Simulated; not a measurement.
# CaCu2I6: one candidate of a structure search, part 2 of 3

Where does this trial cell of CaCu2I6 go when cell and atoms are let free?

DFT PBE, scalar-relativistic, plane waves, PAW.

## 3. Relaxation on the finer mesh

input.yaml reads:

```yaml
crystal:
  lattice:
    - [0.0, 5.54238538, 5.54238538]
    - [5.54238538, 0.0, 5.54238538]
    - [5.54238538, 5.54238538, 0.0]
  atoms:
    - { symbol: Ca, position: [0.0, 0.0, 0.0] }
    - { symbol: Cu, position: [0.75, 0.75, 0.75] }
    - { symbol: Cu, position: [0.25, 0.25, 0.25] }
    - { symbol: I, position: [0.5, 0.0, 0.0] }
    - { symbol: I, position: [0.0, 0.5, 0.5] }
    - { symbol: I, position: [0.0, 0.5, 0.0] }
    - { symbol: I, position: [0.5, 0.0, 0.5] }
    - { symbol: I, position: [0.0, 0.0, 0.5] }
    - { symbol: I, position: [0.5, 0.5, 0.0] }
basis:
  ecutwfc: 420
kpoints:
  mp_grid: { grid: [6, 6, 6] }
hamiltonian:
  xc: pbe
scf:
  occupations: { method: gaussian, width: 0.1 }
output:
  forces: true
  stress: true
  eigenvalues: true
relax:
  adjacent_minimum: "off"
  f_tol: 0.01
  max_steps: 80
  cell: { stress_tol: 0.05 }
```

Command:

```
$ dft run input.yaml --threads 1 --pin off --max-ram 2560MiB --backend cpu --events-out ev --progress --plain --runs-dir out
```

The program printed:

```text
Warning: RAYON_NUM_THREADS=1 ignored (pool sized by the plan → 1); use --threads N
Engine: dft, aarch64-unknown-linux-gnu
Pseudopotentials: kind: paw
Pseudopotential: Ca, paw, valence charge 10, recommended cutoff 420 eV (normal), Ca.paw
Pseudopotential: Cu, paw, valence charge 19, recommended cutoff 420 eV (normal), Cu.paw
Pseudopotential: I, paw, valence charge 17, recommended cutoff 420 eV (normal), I.paw
Functional definition: PBE
  parameter kappa = 0.804
  parameter beta = 0.06672455060314922
  exchange = pbe_x(kappa = kappa, mu = beta*pi^2/3)
  correlation = pbe_c(beta = beta)
Crystal: 9 atoms, lattice volume = 340.502 Å³
Basis set: ecut = 420 eV, 6615 PW (Γ), exchange–correlation on 108×108×108 points (8 copies of the dense FFT grid, shifted against one another)
Bands: 90, of which v1, the nominal top of the filled ones, is band 75 counted from 1 (74 counted from 0)
Symmetry: 48 space group operations
Space group: Fm-3m (ITA 225), of the structure as read, at distance tolerance 7.0e-5 Å
k-points: 16 of 216
Non-local potential: Ca, projectors of the file, l = 0: 3, l = 1: 2, l = 2: 2
Non-local potential: Cu, projectors of the file, l = 0: 3, l = 1: 2, l = 2: 3, l = 3: 1
Non-local potential: I, projectors of the file, l = 0: 2, l = 1: 2, l = 2: 2, l = 3: 2
PAW form: soft (Blöchl's): semilocal exchange-correlation on the pseudo side does not see the compensation charge
PAW one-centre angular grid: Ca, 110 points (default); XC on 64 Gauss nodes
PAW one-centre angular grid: Cu, 590 points (default); XC on 64 Gauss nodes
PAW one-centre angular grid: I, 590 points (default); XC on 64 Gauss nodes
Initial density: superposition of atomic densities (neutral atoms: chi_scale 0, normalization atom), corrected by the library's trained network
Initial wavefunctions: pseudopotential atomic-orbital guess
Functional: x = pbe(κ = 0.804, μ = 0.2195149727645171), c = pbe(β = 0.06672455060314922)
SCF iter   1: F=—  HF=-60147.607688 eV  |F-HF|=—  |Δ(HF+E_count)|=         —  Δρ=1.83e-3  dr2=2.90e-2  ethr=1.77e-3  ⟨swp⟩=10.2  Hψ=6809  notcnv=0  defer=23
preconditioner: auto → LDOS  [metal: Δε(μ)=0.080 eV  Ē_g=7.648 eV  σ=0.100 eV  W_gap=0.42  n_scr=64 (ndim 8)  ℏωp=16.3 eV  f_vac=0.162  D(μ)=4.79/eV (n_scr^D=14)  β→1.0]
SCF iter   2: F=—  HF=-60147.619148 eV  |F-HF|=—  |Δ(HF+E_count)|=   1.15e-2  Δρ=1.78e-3  dr2=1.95e-2  ethr=1.93e-5  ⟨swp⟩=2.1  Hψ=2375  notcnv=0  defer=61
SCF iter   3: F=—  HF=-60147.612061 eV  |F-HF|=—  |Δ(HF+E_count)|=   7.09e-3  Δρ=8.06e-4  dr2=1.49e-3  ethr=1.30e-5  ⟨swp⟩=2.1  Hψ=2051  notcnv=0  defer=61
SCF iter   4: F=—  HF=-60147.611855 eV  |F-HF|=—  |Δ(HF+E_count)|=   2.06e-4  Δρ=2.65e-4  dr2=1.37e-4  ethr=9.96e-7  ⟨swp⟩=2.0  Hψ=2493  notcnv=0  defer=61
SCF iter   5: F=—  HF=-60147.611808 eV  |F-HF|=—  |Δ(HF+E_count)|=   4.74e-5  Δρ=6.11e-5  dr2=1.06e-5  ethr=9.11e-8  ⟨swp⟩=2.1  Hψ=2508  notcnv=0  defer=61
SCF iter   6: F=—  HF=-60147.611763 eV  |F-HF|=—  |Δ(HF+E_count)|=   4.51e-5  Δρ=2.96e-5  dr2=2.06e-6  ethr=7.08e-9  ⟨swp⟩=2.0  Hψ=1859  notcnv=0  defer=58
SCF iter   7: F=—  HF=-60147.611763 eV  |F-HF|=—  |Δ(HF+E_count)|=   1.17e-8  Δρ=9.81e-6  dr2=2.46e-7  ethr=1.37e-9  ⟨swp⟩=2.0  Hψ=1624  notcnv=0  defer=58
SCF iter   8: F=-60147.611763 eV  HF=-60147.611763 eV  |F-HF|=1.33e-8  |Δ(HF+E_count)|=   2.45e-8  Δρ=2.30e-6  dr2=1.28e-8  ethr=6.67e-11  ⟨swp⟩=13.5  Hψ=7355  notcnv=0
SCF 1 converged in 8 iterations: F = -60147.611763 eV  dr2 = 1.28e-8
relax step   1: F+E_penalty+E_count = -60147.61176290 eV  Δ(F+E_penalty+E_count) = +0.000e0 eV  max|allowed force component| = 9.959e-19 eV/Å  Δτ_max = 0.0000 Å  P = -0.939 GPa  Ω = 340.502 Å³  (8 SCF iters, dr2 threshold 1.00e-7 eV, accepted)
Crystal: 9 atoms, lattice volume = 330.379 Å³
Basis set: ecut = 420 eV, 6423 PW (Γ), exchange–correlation on 108×108×108 points (8 copies of the dense FFT grid, shifted against one another)
Initial density: handed on by an earlier stage of this run
Initial wavefunctions: those handed on with the density
iter 1 solved again at ethr=6.57e-6 eV; its pass at ethr=3.10e-3 eV (dr2=9.85e-3 eV) is discarded
SCF iter   1: F=—  HF=-60147.652626 eV  |F-HF|=—  |Δ(HF+E_count)|=         —  Δρ=9.29e-4  dr2=1.00e-2  ethr=6.57e-6  ⟨swp⟩=2.2  Hψ=7217  notcnv=0
preconditioner: auto → LDOS  [metal: Δε(μ)=0.021 eV  Ē_g=7.745 eV  σ=0.100 eV  W_gap=0.12  n_scr=64 (ndim 8)  ℏωp=16.6 eV  f_vac=0.157  D(μ)=4.85/eV (n_scr^D=26)  β→1.0]
SCF iter   2: F=—  HF=-60147.651850 eV  |F-HF|=—  |Δ(HF+E_count)|=   7.76e-4  Δρ=1.05e-3  dr2=7.54e-3  ethr=6.57e-6  ⟨swp⟩=2.1  Hψ=2241  notcnv=0
SCF iter   3: F=—  HF=-60147.648862 eV  |F-HF|=—  |Δ(HF+E_count)|=   2.99e-3  Δρ=3.11e-4  dr2=2.03e-4  ethr=5.02e-6  ⟨swp⟩=2.0  Hψ=2153  notcnv=0
SCF iter   4: F=—  HF=-60147.648794 eV  |F-HF|=—  |Δ(HF+E_count)|=   6.79e-5  Δρ=4.16e-5  dr2=7.26e-6  ethr=1.36e-7  ⟨swp⟩=2.0  Hψ=1926  notcnv=0
SCF iter   5: F=—  HF=-60147.648801 eV  |F-HF|=—  |Δ(HF+E_count)|=   6.09e-6  Δρ=1.19e-4  dr2=3.36e-5  ethr=6.00e-10  ⟨swp⟩=10.6  Hψ=7661  notcnv=0
SCF iter   6: F=—  HF=-60147.648796 eV  |F-HF|=—  |Δ(HF+E_count)|=   4.49e-6  Δρ=3.69e-5  dr2=3.77e-6  ethr=4.84e-9  ⟨swp⟩=2.0  Hψ=2574  notcnv=0
SCF iter   7: F=-60147.648796 eV  HF=-60147.648796 eV  |F-HF|=4.37e-9  |Δ(HF+E_count)|=   4.09e-7  Δρ=2.27e-6  dr2=7.11e-9  ethr=6.00e-10  ⟨swp⟩=6.0  Hψ=5321  notcnv=0
SCF 2 converged in 7 iterations: F = -60147.648796 eV  dr2 = 7.11e-9
relax step   2: F+E_penalty+E_count = -60147.64879568 eV  Δ(F+E_penalty+E_count) = -3.703e-2 eV  max|allowed force component| = 4.433e-18 eV/Å  Δτ_max = 0.0000 Å  P = -0.165 GPa  Ω = 330.379 Å³  energy of the carried Pulay correction = +1.410e-3 eV  (7 SCF iters, dr2 threshold 9.00e-7 eV, accepted)
Crystal: 9 atoms, lattice volume = 328.306 Å³
Basis set: ecut = 420 eV, 6375 PW (Γ), exchange–correlation on 108×108×108 points (8 copies of the dense FFT grid, shifted against one another)
iter 1 solved again at ethr=2.69e-7 eV; its pass at ethr=3.10e-3 eV (dr2=4.04e-4 eV) is discarded
SCF iter   1: F=—  HF=-60147.650305 eV  |F-HF|=—  |Δ(HF+E_count)|=         —  Δρ=1.97e-4  dr2=4.35e-4  ethr=2.69e-7  ⟨swp⟩=3.0  Hψ=6291  notcnv=0
preconditioner: auto → LDOS  [metal: Δε(μ)=0.010 eV  Ē_g=7.823 eV  σ=0.100 eV  W_gap=0.06  n_scr=64 (ndim 8)  ℏωp=16.6 eV  f_vac=0.157  D(μ)=4.74/eV (n_scr^D=14)  β→1.0]
SCF iter   2: F=—  HF=-60147.650274 eV  |F-HF|=—  |Δ(HF+E_count)|=   3.08e-5  Δρ=2.28e-4  dr2=3.41e-4  ethr=2.69e-7  ⟨swp⟩=2.0  Hψ=2030  notcnv=0
SCF iter   3: F=—  HF=-60147.650139 eV  |F-HF|=—  |Δ(HF+E_count)|=   1.35e-4  Δρ=6.99e-5  dr2=9.99e-6  ethr=2.27e-7  ⟨swp⟩=2.0  Hψ=1991  notcnv=0
SCF iter   4: F=—  HF=-60147.650080 eV  |F-HF|=—  |Δ(HF+E_count)|=   5.85e-5  Δρ=8.47e-6  dr2=3.23e-7  ethr=6.66e-9  ⟨swp⟩=2.0  Hψ=2561  notcnv=0
SCF iter   5: F=—  HF=-60147.650081 eV  |F-HF|=—  |Δ(HF+E_count)|=   2.47e-7  Δρ=2.48e-5  dr2=1.44e-6  ethr=4.51e-11  ⟨swp⟩=8.6  Hψ=6656  notcnv=0
SCF iter   6: F=—  HF=-60147.650081 eV  |F-HF|=—  |Δ(HF+E_count)|=   1.94e-7  Δρ=8.01e-6  dr2=1.64e-7  ethr=2.15e-10  ⟨swp⟩=2.0  Hψ=2574  notcnv=0
SCF iter   7: F=-60147.650081 eV  HF=-60147.650081 eV  |F-HF|=6.98e-10  |Δ(HF+E_count)|=   1.76e-8  Δρ=3.56e-7  dr2=1.19e-10  ethr=4.51e-11  ⟨swp⟩=5.6  Hψ=4737  notcnv=0
SCF 3 converged in 7 iterations: F = -60147.650081 eV  dr2 = 1.19e-10
relax step   3: F+E_penalty+E_count = -60147.65008052 eV  Δ(F+E_penalty+E_count) = -1.285e-3 eV  max|allowed force component| = 4.465e-18 eV/Å  Δτ_max = 0.0000 Å  P = +0.013 GPa  Ω = 328.306 Å³  energy of the carried Pulay correction = +1.704e-3 eV  (7 SCF iters, dr2 threshold 6.77e-8 eV, accepted)
Initial wavefunctions: pseudopotential atomic-orbital guess (no wavefunctions were taken with the density)
iter 1 solved again at ethr=2.74e-6 eV; its pass at ethr=3.10e-3 eV (dr2=4.11e-3 eV) is discarded
SCF iter   1: F=—  HF=-60147.648256 eV  |F-HF|=—  |Δ(HF+E_count)|=         —  Δρ=3.64e-5  dr2=7.61e-7  ethr=2.74e-6  ⟨swp⟩=3.3  Hψ=10038  notcnv=0
eigensolver tolerance schedule: the retry pair's looser diagonalisation over-reported the residual by 5403.33 of it (diagonalisation noise at an unbounded share of the residual, at the tolerance the schedule requests for it); recorded, not acted on — ethr = c·dr2/N_el stays at c = 1.0e-1
preconditioner: auto → LDOS  [metal: Δε(μ)=0.010 eV  Ē_g=7.835 eV  σ=0.100 eV  W_gap=0.06  n_scr=64 (ndim 8)  ℏωp=16.6 eV  f_vac=0.157  D(μ)=4.73/eV (n_scr^D=14)  β→1.0]
SCF iter   2: F=—  HF=-60147.648234 eV  |F-HF|=—  |Δ(HF+E_count)|=   2.29e-5  Δρ=1.43e-4  dr2=4.61e-5  ethr=5.07e-10  ⟨swp⟩=3.5  Hψ=3908  notcnv=0
SCF iter   3: F=—  HF=-60147.648227 eV  |F-HF|=—  |Δ(HF+E_count)|=   6.72e-6  Δρ=5.04e-5  dr2=7.41e-6  ethr=5.07e-10  ⟨swp⟩=3.0  Hψ=2776  notcnv=0
SCF iter   4: F=—  HF=-60147.648226 eV  |F-HF|=—  |Δ(HF+E_count)|=   3.77e-7  Δρ=3.42e-5  dr2=2.38e-6  ethr=5.07e-10  ⟨swp⟩=2.0  Hψ=1850  notcnv=0
SCF iter   5: F=—  HF=-60147.648226 eV  |F-HF|=—  |Δ(HF+E_count)|=   4.44e-7  Δρ=1.14e-6  dr2=2.37e-9  ethr=5.07e-10  ⟨swp⟩=2.0  Hψ=2616  notcnv=0
SCF iter   6: F=—  HF=-60147.648226 eV  |F-HF|=—  |Δ(HF+E_count)|=   4.21e-9  Δρ=3.42e-7  dr2=1.28e-10  ethr=1.58e-12  ⟨swp⟩=2.2  Hψ=2522  notcnv=0
SCF iter   7: F=-60147.648226 eV  HF=-60147.648226 eV  |F-HF|=1.46e-11  |Δ(HF+E_count)|=  6.55e-10  Δρ=7.62e-8  dr2=1.09e-11  ethr=1.00e-12  ⟨swp⟩=8.7  Hψ=5955  notcnv=0
SCF 4 converged in 7 iterations: F = -60147.648226 eV  dr2 = 1.09e-11
relax step   4: F+E_penalty+E_count = -60147.64822603 eV  Δ(F+E_penalty+E_count) = +1.854e-3 eV  max|allowed force component| = 3.726e-18 eV/Å  Δτ_max = 0.0000 Å  P = +0.016 GPa  Ω = 328.306 Å³  stress off target by 1.59e-2 GPa  SCF on the basis re-selected at this cell (its energy is not comparable with the rows above)  (7 SCF iters)
basis re-selected at this cell: Δ(F+E_penalty+E_count) = +1.854e-3 eV, ΔP = +0.003 GPa vs the last step (what re-selecting the basis moved, of the pressure what is left beyond the Pulay correction that the steps carried, after the strain that the cell walked since its last selection, with what the two solves' SCF thresholds leave and, on support functions, any second-order correction that the steps lacked; it is no measure of the basis error at this ecutwfc). This SCF's stress stands 1.59e-2 GPa from its target on what of the cell is left free (relax.cell.stress_tol is 5.00e-2 GPa) and its largest allowed force component is 3.73e-18 eV/Å (relax.f_tol is 1.00e-2 eV/Å): within both
SCF converged after 7 iterations
Free energy (F): -60147.648226 eV
Harris-Foulkes:  -60147.648226 eV  (|F-HF|=1.46e-11)
Internal energy: -60147.624555 eV  (E = F + TS)
E sigma→0 (E₀):  -60147.636390 eV
Entropy (-TS):   -0.023671 eV (-2.630 meV/atom)
Fermi energy:    5.619978 eV
--- Per-component energies (eV) ---
  E_band       = -3598.213664
  E_kinetic    = 2003.934009
  E_local      = -27739.763608  (includes V_loc(G=0)·N_el)
  E_nonlocal   = 311.539389
  E_hartree    = 13239.887654
  E_xc         = -1079.280934
  E_vxc        = -1166.533197  (∫ρ·V_xc dr)
  E_paw        = -33092.107943  (= ΣΔE_a)
  E_vpaw       = -3487.165871  (= ΣTr[D̂ρ^β])
  E_aug_tail   = 0.000487  (compensation charges beyond the density's cutoff)
  E_ewald      = -13791.833607
  E_smearing   = -0.023671  (= −TS)
  E_closure    = 0.000000  (closes the sum)
  Σ components = -60147.648226   (vs F -60147.648226, Δ=0.00e0)
--- Forces (eV/Å), atoms counted from 1 ---
  atom   1  Ca     0.00000000    -0.00000000     0.00000000
  atom   2  Cu    -0.00000000    -0.00000000    -0.00000000
  atom   3  Cu     0.00000000     0.00000000     0.00000000
  atom   4  I      0.00000000    -0.00000000     0.00000000
  atom   5  I      0.00000000    -0.00000000    -0.00000000
  atom   6  I      0.00000000     0.00000000     0.00000000
  atom   7  I      0.00000000     0.00000000    -0.00000000
  atom   8  I      0.00000000    -0.00000000     0.00000000
  atom   9  I     -0.00000000     0.00000000     0.00000000
  max |Σ_I F_I| component: 1.16e-18 eV/Å
--- Stress (GPa, compression-positive) ---
        0.015867      -0.000000      -0.000000
       -0.000000       0.015867      -0.000000
       -0.000000      -0.000000       0.015867
  P = ⅓ Tr σ = 0.0159 GPa (0.159 kbar)
--- Band table (eV; the first three rows and the last of 16) ---
  k-point 0: bands = ["-106.5765", "-106.5765", "-63.9660", "-63.9660", "-63.9660", "-63.9660", "-63.9660", "-63.9660", "-38.8583", "-38.8570", "-38.8570", "-38.8570", "-38.8566", "-38.8566", "-38.8324", "-38.8324", "-38.8324", "-38.8303", "-38.8303", "-38.8303", "-38.7632", "-38.7632", "-38.7632", "-38.7611", "-38.7611", "-38.7611", "-38.6478", "-38.6478", "-38.6473", "-38.6473", "-38.6473", "-38.6461", "-38.6409", "-38.6403", "-38.6403", "-38.6403", "-38.6400", "-38.6400", "-37.4346", "-18.3443", "-18.3443", "-18.3443", "-7.2301", "-6.3480", "-6.3480", "-6.3480", "-5.9968", "-5.9968", "-0.3862", "1.6758", "1.6758", "1.6758", "2.1231", "2.1231", "2.1231", "2.1394", "2.1394", "3.2379", "3.2379", "3.2379", "3.3731", "3.3731", "3.8199", "3.8199", "3.8199", "4.4110", "4.4110", "4.4110", "5.0062", "5.0062", "5.0062", "5.6289", "5.6289", "5.6289", "5.9768", "6.3515", "6.3515", "7.0913", "7.8322", "7.8322", "7.8322", "7.8525", "7.8525", "10.3386", "10.4418", "10.4418", "10.4418", "11.9756", "11.9756", "12.0597"]
  k-point 1: bands = ["-106.5765", "-106.5765", "-63.9660", "-63.9660", "-63.9660", "-63.9660", "-63.9660", "-63.9660", "-38.8582", "-38.8571", "-38.8569", "-38.8569", "-38.8566", "-38.8566", "-38.8324", "-38.8323", "-38.8323", "-38.8304", "-38.8304", "-38.8303", "-38.7632", "-38.7631", "-38.7631", "-38.7612", "-38.7612", "-38.7611", "-38.6478", "-38.6478", "-38.6473", "-38.6473", "-38.6472", "-38.6462", "-38.6408", "-38.6403", "-38.6403", "-38.6403", "-38.6401", "-38.6401", "-37.4346", "-18.3443", "-18.3443", "-18.3443", "-7.1813", "-6.4212", "-6.3271", "-6.3271", "-6.0234", "-6.0234", "-0.2250", "1.5651", "1.7555", "1.7555", "2.1331", "2.1426", "2.1426", "2.1934", "2.1934", "3.1851", "3.1851", "3.2124", "3.4060", "3.4060", "3.7869", "3.8303", "3.8303", "4.3082", "4.3082", "4.4670", "4.5705", "5.0416", "5.0416", "5.4277", "5.4277", "5.5404", "6.1071", "6.1071", "6.3106", "7.5129", "7.8717", "7.8717", "7.8894", "8.0087", "8.0087", "10.1362", "10.5593", "10.9140", "10.9140", "11.7739", "11.9394", "11.9394"]
  k-point 2: bands = ["-106.5765", "-106.5765", "-63.9660", "-63.9660", "-63.9660", "-63.9660", "-63.9660", "-63.9660", "-38.8580", "-38.8573", "-38.8569", "-38.8569", "-38.8566", "-38.8566", "-38.8323", "-38.8320", "-38.8320", "-38.8306", "-38.8306", "-38.8303", "-38.7632", "-38.7628", "-38.7628", "-38.7615", "-38.7615", "-38.7611", "-38.6477", "-38.6477", "-38.6474", "-38.6474", "-38.6470", "-38.6464", "-38.6407", "-38.6404", "-38.6402", "-38.6402", "-38.6401", "-38.6401", "-37.4346", "-18.3443", "-18.3443", "-18.3443", "-7.0421", "-6.6075", "-6.2682", "-6.2682", "-6.0934", "-6.0934", "0.2015", "1.2391", "1.9349", "1.9349", "2.1486", "2.1486", "2.2264", "2.3806", "2.3806", "2.9921", "2.9921", "3.0266", "3.5557", "3.5557", "3.6853", "3.8716", "3.8716", "4.0987", "4.1044", "4.1044", "4.6150", "4.8502", "4.8502", "5.2076", "5.2076", "5.3293", "5.7520", "5.7520", "6.9795", "7.9148", "7.9148", "7.9713", "8.3124", "8.3124", "8.4049", "9.4179", "10.5608", "11.1061", "11.7499", "11.7499", "11.9618", "11.9618"]
  k-point 15: bands = ["-106.5765", "-106.5765", "-63.9660", "-63.9660", "-63.9660", "-63.9660", "-63.9660", "-63.9660", "-38.8576", "-38.8574", "-38.8570", "-38.8570", "-38.8568", "-38.8566", "-38.8324", "-38.8313", "-38.8313", "-38.8313", "-38.8313", "-38.8303", "-38.7632", "-38.7622", "-38.7622", "-38.7622", "-38.7622", "-38.7611", "-38.6478", "-38.6476", "-38.6473", "-38.6473", "-38.6470", "-38.6468", "-38.6405", "-38.6404", "-38.6403", "-38.6403", "-38.6402", "-38.6401", "-37.4346", "-18.3443", "-18.3443", "-18.3443", "-6.8122", "-6.6480", "-6.3891", "-6.3749", "-6.1913", "-6.0382", "0.7675", "1.1880", "1.9575", "2.1139", "2.1283", "2.1619", "2.4288", "2.5130", "2.8290", "2.8446", "3.0356", "3.1919", "3.4127", "3.4588", "3.5307", "3.6337", "3.7705", "3.8871", "3.9301", "3.9656", "4.2975", "4.4263", "4.4632", "4.7494", "4.8118", "5.1304", "5.3615", "5.9101", "7.9773", "8.0447", "8.2413", "8.3129", "8.5175", "8.9233", "9.3194", "9.9345", "10.3210", "10.8846", "10.9803", "11.5040", "11.7022", "12.1288"]
--- Relaxed structure (3 steps of the walk, 3 accepted, 1 SCFs on fresh bases) ---
  F+E_penalty+E_count = -60147.64822603 eV   max|allowed force component| = 3.726e-18 eV/Å   (the final SCF, on the basis selected at the relaxed cell)
  cell:  # Å, volume = 328.3057 Å³
    - [-1.3363823550460978e-51, 5.475403682463988, 5.475403682463988]
    - [5.475403682463988, 2.2292252643918205e-34, 5.475403682463988]
    - [5.475403682463988, 5.475403682463988, 3.1846075205597433e-35]
  atoms:
    - { symbol: Ca, position: [1.0915405298617206e-34, -1.5224733106669068e-34, 6.280053156733673e-35] }
    - { symbol: Cu, position: [0.7500000000000001, 0.7500000000000001, 0.7500000000000001] }
    - { symbol: Cu, position: [0.25, 0.25, 0.25] }
    - { symbol: I, position: [0.5, 0.0, 0.0] }
    - { symbol: I, position: [0.0, 0.5, 0.5] }
    - { symbol: I, position: [0.0, 0.5, 0.0] }
    - { symbol: I, position: [0.5, 0.0, 0.5] }
    - { symbol: I, position: [-6.354595034743554e-35, -6.354595034743554e-35, 0.5] }
    - { symbol: I, position: [0.5, 0.5, 0.0] }
```

It took 1.9 min on 1 thread of Arm Neoverse V2, shared host; peak memory 0.77 GiB.

Relaxation path:

```
step  energy from step 1 (eV/cell)  largest force component (eV/Å)  pressure (GPa)  volume (Å³)
   1                        0.0000                          0.0000           -0.94       340.50
   2                       -0.0370                          0.0000           -0.16       330.38
   3                       -0.0383                          0.0000            0.01       328.31
   4                       -0.0365                          0.0000            0.02       328.31
```

Step 1 is the start. Step 4 repeats the geometry before it on a plane-wave basis chosen anew for that cell, so its energy need not be comparable with the rows above.

Lengths and angles in the start's conventional setting:

|  | before | after | change |
| --- | --- | --- | --- |
| a (Å) | 11.085 | 10.951 | -1.2 % |
| b (Å) | 11.085 | 10.951 | -1.2 % |
| c (Å) | 11.085 | 10.951 | -1.2 % |
| volume (Å³/atom) | 37.83 | 36.48 | -3.6 % |
| shortest distance (Å) | 2.771 | 2.738 | -1.2 % |
| space group (0.01 Å) | Fm-3m | Fm-3m | same |

The run keeps the 48 symmetry operations of the start, so it could not have lowered the symmetry.

[end of part 2 of 3]
